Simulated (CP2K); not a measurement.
# UHSE03/TZVP-MOLOPT-PBE0-GTH (core potential, admm exchange DEFAULT, admm type ADMMQ, ngrids 4) run of SiNH2F2 (SMILES N[Si](F)F)

What is the vertical ionisation energy of SiNH2F2 at UHSE03/TZVP-MOLOPT-PBE0-GTH (core potential, admm exchange DEFAULT, admm type ADMMQ, ngrids 4)? 

Program for the calculation: CP2K 2026.2.

## Step 1: The structure to begin with

SiNH2F2 has 6 atoms, charge 0, and is taken as a doublet. SMILES: `N[Si](F)F`. The shape is that of a GFN2-xTB optimisation. This is one conformer, not always the lowest.

Bond lengths: N1–Si2 1.717 Å, Si2–F3 1.608 Å, Si2–F4 1.607 Å, N1–H5 1.006 Å, N1–H6 1.008 Å. Angles: N1–Si2–F3 105.8°, N1–Si2–F4 106.7°, F3–Si2–F4 101.8°, Si2–N1–H5 119.7°, Si2–N1–H6 118.8°, H5–N1–H6 111.2°.

## Step 2: Energy and one-electron properties at UHSE03/TZVP-MOLOPT-PBE0-GTH (core potential, admm exchange DEFAULT, admm type ADMMQ, ngrids 4)

Input file molecule.pdb:

```
HETATM    1 N    MOL A   1      -0.268   0.826   0.054  1.00  0.00           N
HETATM    2 Si   MOL A   1       0.128  -0.769  -0.444  1.00  0.00          SI
HETATM    3 F    MOL A   1       1.656  -1.000   0.001  1.00  0.00           F
HETATM    4 F    MOL A   1      -0.655  -1.769   0.541  1.00  0.00           F
HETATM    5 H    MOL A   1      -1.225   1.134   0.024  1.00  0.00           H
HETATM    6 H    MOL A   1       0.363   1.577  -0.176  1.00  0.00           H
END
```

Input file run.inp:

```
&GLOBAL
   PROJECT run
   RUN_TYPE ENERGY_FORCE
   PRINT_LEVEL MEDIUM
&END GLOBAL
&FORCE_EVAL
   METHOD QUICKSTEP
   &DFT
      BASIS_SET_FILE_NAME BASIS_MOLOPT_UZH
      BASIS_SET_FILE_NAME BASIS_ADMM
      POTENTIAL_FILE_NAME POTENTIAL_UZH
      CHARGE 0
      MULTIPLICITY 2
      LSD T
      ! Quickstep
      &QS
         METHOD GAPW_XC
         EPS_DEFAULT 1.0E-10
      &END QS
      &MGRID
         CUTOFF 250
         REL_CUTOFF 40
         NGRIDS 4
      &END MGRID
      ! isolated system
      &POISSON
         PERIODIC NONE
         POISSON_SOLVER MULTIPOLE
      &END POISSON
      ! self-consistent field
      &SCF
         SCF_GUESS ATOMIC
         EPS_SCF 1.0E-06
         MAX_SCF 40
         &OT ON
            MINIMIZER CG
            PRECONDITIONER FULL_ALL
         &END OT
         &OUTER_SCF
            EPS_SCF 1.0E-06
            MAX_SCF 10
         &END OUTER_SCF
      &END SCF
      &XC
         &XC_FUNCTIONAL
            &HYB_GGA_XC_HSE03
            &END HYB_GGA_XC_HSE03
         &END XC_FUNCTIONAL
         ! exact exchange
         &HF
            FRACTION 0.25
            &SCREENING
               EPS_SCHWARZ 1.0E-09
               SCREEN_ON_INITIAL_P F
            &END SCREENING
            &INTERACTION_POTENTIAL
               POTENTIAL_TYPE SHORTRANGE
               OMEGA 0.106066
            &END INTERACTION_POTENTIAL
            &MEMORY
               MAX_MEMORY 1050
            &END MEMORY
         &END HF
      &END XC
      &AUXILIARY_DENSITY_MATRIX_METHOD
         ADMM_TYPE ADMMQ
         EXCH_CORRECTION_FUNC DEFAULT
      &END AUXILIARY_DENSITY_MATRIX_METHOD
      &LOCALIZE
         METHOD CRAZY
         OPERATOR BERRY
         EPS_LOCALIZATION 1.0E-5
         ! extra output
         &PRINT
            &WANNIER_CENTERS
               IONS+CENTERS T
               FILENAME =centres.xyz
            &END WANNIER_CENTERS
            &WANNIER_SPREADS
               FILENAME =spreads.txt
            &END WANNIER_SPREADS
         &END PRINT
      &END LOCALIZE
      ! extra output
      &PRINT
         &MOMENTS
            PERIODIC F
            REFERENCE COM
            MAX_MOMENT 1
         &END MOMENTS
         &MO_CUBES
            NLUMO 3
            NHOMO -1
            WRITE_CUBE F
         &END MO_CUBES
         &HIRSHFELD OFF
         &END HIRSHFELD
         &E_DENSITY_CUBE
            STRIDE 2 2 2
         &END E_DENSITY_CUBE
         &ELF_CUBE
            STRIDE 2 2 2
         &END ELF_CUBE
         &V_HARTREE_CUBE
            STRIDE 2 2 2
         &END V_HARTREE_CUBE
         &OVERLAP_CONDITION ON
         &END OVERLAP_CONDITION
         &KINETIC_ENERGY ON
         &END KINETIC_ENERGY
      &END PRINT
   &END DFT
   &SUBSYS
      ! vacuum box
      &CELL
         ABC [angstrom] 9.9 10.3 8
         PERIODIC NONE
      &END CELL
      &TOPOLOGY
         COORD_FILE_NAME molecule.pdb
         COORD_FILE_FORMAT PDB
         CONN_FILE_FORMAT OFF
         &CENTER_COORDINATES
         &END CENTER_COORDINATES
      &END TOPOLOGY
      &KIND N
         BASIS_SET ORB TZVP-MOLOPT-PBE0-GTH-q5
         BASIS_SET AUX_FIT cpFIT3
         POTENTIAL GTH-PBE0-q5
      &END KIND
      &KIND Si
         BASIS_SET ORB TZVP-MOLOPT-PBE0-GTH-q4
         BASIS_SET AUX_FIT cpFIT3
         POTENTIAL GTH-PBE0-q4
      &END KIND
      &KIND F
         BASIS_SET ORB TZVP-MOLOPT-PBE0-GTH-q7
         BASIS_SET AUX_FIT cpFIT3
         POTENTIAL GTH-PBE0-q7
      &END KIND
      &KIND H
         BASIS_SET ORB TZVP-MOLOPT-PBE0-GTH-q1
         BASIS_SET AUX_FIT cpFIT3
         POTENTIAL GTH-PBE0-q1
      &END KIND
   &END SUBSYS
   &PRINT
      &FORCES ON
      &END FORCES
   &END PRINT
&END FORCE_EVAL
```

Launch:

```bash
$ OMP_NUM_THREADS=1 cp2k.psmp -i run.inp -o run.out
```

The program printed:

```text
CP2K| version string:                                       CP2K version 2026.2
[...]
 GLOBAL| Method name                                                        CP2K
[...]
 GLOBAL| Run type                                                   ENERGY_FORCE
[...]
 DFT| Spin unrestricted (spin-polarized) Kohn-Sham calculation               UKS
 DFT| Multiplicity                                                             2
[...]
 DFT| Charge                                                                   0
[...]
 FUNCTIONAL| HYB_GGA_XC_HSE03:
[...]
 QS| Method:                                                             GAPW_XC
[...]
 QS| Density cutoff [a.u.]:                                                125.0
[...]
 QS| Relative density cutoff [a.u.]:                                        20.0
[...]
                             - Atoms:                                          6
[...]
                             - Spherical basis functions:                     80
[...]
 Number of electrons:                                                         13
[...]
     1 OT CG       0.15E+00   11.3     0.15849840       -59.6827619996 -5.97E+01
[...]
     2 OT CG       0.54E+00    7.7     0.00000078       -63.8553280870 -1.88E-08
  *** SCF run converged in     2 steps ***
[...]
  Overlap energy of the core charge distribution:               0.00000025356611
  Self energy of the core charge distribution:               -168.95151409451393
  Core Hamiltonian energy:                                     47.14033512950154
  Hartree energy:                                              72.07612832335444
  Exchange-correlation energy:                                 -9.38132514438973
  Hartree-Fock Exchange energy:                                -2.86905287600585
[...]
  Dipole moment [Debye]
    X= -0.1192702E+01 Y=  0.2663409E+01 Z= -0.1729664E+01  Total=      3.3923474
[...]
 WARNING : did not converge in ot_eigensolver
 number of iterations          299  exceeded maximum
 current gradient / target gradient   1.0974143821722525E-004  /    1.0000000000000001E-005
[...]
 HOMO - LUMO gap [eV] :    5.146234
[...]
 ENERGY| Total FORCE_EVAL ( QS ) energy [hartree]            -63.855328082155047
 FORCES| Atomic forces [hartree/bohr]
 FORCES|   Atom     x               y               z               |f|
 FORCES|      1  3.13392083E-03 -8.94237202E-03 -4.14378049E-03   1.03420691E-02
 FORCES|      2  5.84649398E-03 -3.94527272E-05  2.58391058E-02   2.64923090E-02
 FORCES|      3 -5.69363738E-03  3.07601638E-02 -1.30181578E-02   3.38832940E-02
 FORCES|      4 -1.35739759E-02 -2.32458539E-02 -1.64561483E-02   3.15503940E-02
 FORCES|      5 -2.81134705E-03  9.15773820E-04 -8.73545991E-04   3.08308231E-03
 FORCES|      6  9.25946874E-04  1.58323162E-03 -1.32297233E-03   2.26147203E-03
 FORCES| Sum    -1.21725986E-02  1.03149051E-03 -9.97549905E-03
 FORCES| Total atomic force                                       1.57717060E-02
[...]
```

Wall time 11 min (1 thread of Intel Xeon at 2.70GHz, shared host); peak memory 0.69 GiB.

Atomic charges (e):

| atom | Mulliken |
| --- | --- |
| N1 | -0.469 |
| Si2 | +0.925 |
| F3 | -0.408 |
| F4 | -0.403 |
| H5 | +0.175 |
| H6 | +0.179 |

## Step 3: The singlet cation, same level

molecule.pdb is that of step 2.

Input file job.inp:

```
&FORCE_EVAL
 METHOD QS
 &DFT
  BASIS_SET_FILE_NAME BASIS_MOLOPT_UZH
  BASIS_SET_FILE_NAME BASIS_ADMM
  POTENTIAL_FILE_NAME POTENTIAL_UZH
  CHARGE 1
  MULTIPLICITY 1
  # Quickstep
  &QS
   METHOD GAPW_XC
   EPS_DEFAULT 1.0E-10
  &END QS
  # real-space grids
  &MGRID
   CUTOFF 250
   REL_CUTOFF 40
   NGRIDS 4
  &END MGRID
  # cluster boundary conditions
  &POISSON
   PERIODIC NONE
   POISSON_SOLVER MULTIPOLE
  &END POISSON
  &SCF
   SCF_GUESS ATOMIC
   EPS_SCF 1.0E-06
   MAX_SCF 100
   ADDED_MOS 5
   &DIAGONALIZATION
    ALGORITHM STANDARD
   &END DIAGONALIZATION
   &MIXING
    METHOD DIRECT_P_MIXING
    ALPHA 0.4
   &END MIXING
  &END SCF
  &XC
   &XC_FUNCTIONAL
    &HYB_GGA_XC_HSE03
    &END HYB_GGA_XC_HSE03
   &END XC_FUNCTIONAL
   &HF
    FRACTION 0.25
    &SCREENING
     EPS_SCHWARZ 1.0E-09
     SCREEN_ON_INITIAL_P F
    &END SCREENING
    &INTERACTION_POTENTIAL
     POTENTIAL_TYPE SHORTRANGE
     OMEGA 0.106066
    &END INTERACTION_POTENTIAL
    &MEMORY
     MAX_MEMORY 1050
    &END MEMORY
   &END HF
  &END XC
  &AUXILIARY_DENSITY_MATRIX_METHOD
   ADMM_TYPE ADMMQ
   EXCH_CORRECTION_FUNC DEFAULT
  &END AUXILIARY_DENSITY_MATRIX_METHOD
  &LOCALIZE
   METHOD CRAZY
   OPERATOR BERRY
   EPS_LOCALIZATION 1.0E-5
   &PRINT
    &WANNIER_CENTERS
     IONS+CENTERS T
     FILENAME =centres.xyz
    &END WANNIER_CENTERS
    &WANNIER_SPREADS
     FILENAME =spreads.txt
    &END WANNIER_SPREADS
   &END PRINT
  &END LOCALIZE
  # extra output
  &PRINT
   &MOMENTS
    PERIODIC F
    REFERENCE COM
    MAX_MOMENT 1
   &END MOMENTS
   &MO ON
    ENERGIES T
    OCCUPATION_NUMBERS T
    NDIGITS 6
    &EACH
     QS_SCF 0
    &END EACH
    ADD_LAST NUMERIC
   &END MO
   &HIRSHFELD OFF
   &END HIRSHFELD
   &E_DENSITY_CUBE
    STRIDE 2 2 2
   &END E_DENSITY_CUBE
   &ELF_CUBE
    STRIDE 2 2 2
   &END ELF_CUBE
   &V_HARTREE_CUBE
    STRIDE 2 2 2
   &END V_HARTREE_CUBE
   &OVERLAP_CONDITION ON
   &END OVERLAP_CONDITION
   &KINETIC_ENERGY ON
   &END KINETIC_ENERGY
  &END PRINT
 &END DFT
 # structure
 &SUBSYS
  &CELL
   ABC [angstrom] 9.9 10.3 8
   PERIODIC NONE
  &END CELL
  &TOPOLOGY
   COORD_FILE_NAME molecule.pdb
   COORD_FILE_FORMAT PDB
   CONN_FILE_FORMAT OFF
   &CENTER_COORDINATES
   &END CENTER_COORDINATES
  &END TOPOLOGY
  &KIND N
   BASIS_SET ORB TZVP-MOLOPT-PBE0-GTH-q5
   BASIS_SET AUX_FIT cpFIT3
   POTENTIAL GTH-PBE0-q5
  &END KIND
  &KIND Si
   BASIS_SET ORB TZVP-MOLOPT-PBE0-GTH-q4
   BASIS_SET AUX_FIT cpFIT3
   POTENTIAL GTH-PBE0-q4
  &END KIND
  &KIND F
   BASIS_SET ORB TZVP-MOLOPT-PBE0-GTH-q7
   BASIS_SET AUX_FIT cpFIT3
   POTENTIAL GTH-PBE0-q7
  &END KIND
  &KIND H
   BASIS_SET ORB TZVP-MOLOPT-PBE0-GTH-q1
   BASIS_SET AUX_FIT cpFIT3
   POTENTIAL GTH-PBE0-q1
  &END KIND
 &END SUBSYS
 &PRINT
  &FORCES ON
  &END FORCES
 &END PRINT
&END FORCE_EVAL

&GLOBAL
 PROJECT job
 RUN_TYPE ENERGY_FORCE
 PRINT_LEVEL MEDIUM
&END GLOBAL
```

Launch:

```bash
$ OMP_NUM_THREADS=1 cp2k.psmp -i job.inp > job.out 2>&1
```

The program printed:

```text
CP2K| version string:                                       CP2K version 2026.2
[...]
 GLOBAL| Method name                                                        CP2K
[...]
 GLOBAL| Run type                                                   ENERGY_FORCE
[...]
 DFT| Spin restricted Kohn-Sham (RKS) calculation                            RKS
 DFT| Multiplicity                                                             1
[...]
 DFT| Charge                                                                   1
[...]
 FUNCTIONAL| HYB_GGA_XC_HSE03:
[...]
 QS| Method:                                                             GAPW_XC
[...]
 QS| Density cutoff [a.u.]:                                                125.0
[...]
 QS| Relative density cutoff [a.u.]:                                        20.0
[...]
                             - Atoms:                                          6
[...]
                             - Spherical basis functions:                     80
[...]
 Number of electrons:                                                         24
[...]
     1 P_Mix/Diag. 0.40E+00    7.8     2.87456512       -59.0022261097 -5.90E+01
[...]
    18 DIIS/Diag.  0.10E-05    3.7     0.00000082       -63.4966278571  7.73E-12
  *** SCF run converged in    18 steps ***
[...]
  Overlap energy of the core charge distribution:               0.00000025356611
  Self energy of the core charge distribution:               -168.95151409451393
  Core Hamiltonian energy:                                     46.56285927570038
  Hartree energy:                                              72.63096324742570
  Exchange-correlation energy:                                 -9.12549943072853
  Hartree-Fock Exchange energy:                                -2.78190366033056
[...]
  Dipole moment [Debye]
    X= -0.2151237E+01 Y=  0.3890193E+01 Z= -0.3924863E+01  Total=      5.9300900
[...]
 ENERGY| Total FORCE_EVAL ( QS ) energy [hartree]            -63.496627857141043
 FORCES| Atomic forces [hartree/bohr]
 FORCES|   Atom     x               y               z               |f|
 FORCES|      1  1.80136813E-03 -6.31687139E-02 -9.38490690E-02   1.13142296E-01
 FORCES|      2  6.65719782E-02  5.65977359E-02  3.63106239E-01   3.73471917E-01
 FORCES|      3 -1.32005494E-01  3.59704787E-02 -1.04153280E-01   1.71951247E-01
 FORCES|      4  3.76654820E-02  3.79039063E-02 -1.51111963E-01   1.60281690E-01
 FORCES|      5  2.59234330E-02 -2.85274396E-02 -1.23847434E-02   4.04872950E-02
 FORCES|      6 -1.17355553E-02 -3.76053837E-02 -1.09434989E-02   4.08857959E-02
 FORCES| Sum    -1.17787883E-02  1.17058355E-03 -9.33631552E-03
 FORCES| Total atomic force                                       1.50757059E-02
[...]
```

It also wrote centres.xyz:

```text
18
 Particles+Wannier centers. Iteration:1_0
  N         4.4665000000        6.0720000000        4.0055000000
 SI         4.8625000000        4.4770000000        3.5075000000
  F         6.3905000000        4.2460000000        3.9525000000
  F         4.0795000000        3.4770000000        4.4925000000
  H         3.5095000000        6.3800000000        3.9755000000
  H         5.0975000000        6.8230000000        3.7755000000
  X         4.8262985372       -3.8164002006        3.8684005225
  X         4.5889294084       -4.5740796879       -3.7900293592
  X        -3.6746176047        4.3311960547       -3.8300193140
  X         3.9249267313       -4.0680789833        3.9853936817
  X        -3.4612291183        3.9953119473        3.9489110266
  X        -3.3575247060        4.4310725901        3.8501562378
  X         4.5353873523       -4.7545749607        3.4850432765
  X        -3.8459705918        4.2652561989        3.7031979002
  X         4.2447596772        3.6636448096       -3.3639187887
  X         4.1698106873        3.2373899385       -3.5296227853
  X         4.2072493431        3.6480574204       -3.8690756621
  X         3.8258121996        3.5420546216       -3.5143969642
```

It also wrote spreads.txt:

```text
12
1_0
     1      1.95000289      1.87322655
     2      2.77468754      2.60610746
     3      1.55737000      1.50072868
     4      1.94696754      1.86803787
     5      1.48023248      1.43567483
     6      1.45208245      1.40864429
     7      3.77363618      3.46466542
     8      1.76420206      1.69572718
     9      1.53208510      1.47956676
    10      1.46678461      1.42158220
    11      1.77206283      1.69535090
    12      1.45787800      1.41225577
 Total    22.9279916643   21.8615679092
```

It took 97 s on 1 thread of Intel Xeon at 2.70GHz, shared host; peak memory 0.56 GiB.

Atomic charges (e):

| atom | Mulliken |
| --- | --- |
| N1 | -0.264 |
| Si2 | +1.313 |
| F3 | -0.277 |
| F4 | -0.273 |
| H5 | +0.248 |
| H6 | +0.252 |

## Step 4: Summary of results

At UHSE03/TZVP-MOLOPT-PBE0-GTH (core potential, admm exchange DEFAULT, admm type ADMMQ, ngrids 4):

```
                                           quantity         value
                      doublet SiNH2F2: total energy  -63.85533 Eh
                     doublet SiNH2F2: dipole moment        3.39 D
doublet SiNH2F2: HOMO energy (highest over α and β)      -6.89 eV
 doublet SiNH2F2: LUMO energy (lowest over α and β)      -3.41 eV
                              doublet SiNH2F2: ⟨S²⟩         0.753
                       singlet cation: total energy  -63.49663 Eh
                        singlet cation: HOMO energy     -15.98 eV
                        singlet cation: LUMO energy     -12.39 eV
                      singlet cation: HOMO–LUMO gap       3.60 eV
           singlet cation: largest force on an atom   19.205 eV/Å
 vertical ionisation energy (to the singlet cation)      9.761 eV
```

Removing an electron at fixed nuclei costs 9.76 eV (942 kJ/mol). Only the singlet of the ionised species was computed; a triplet could lie lower.
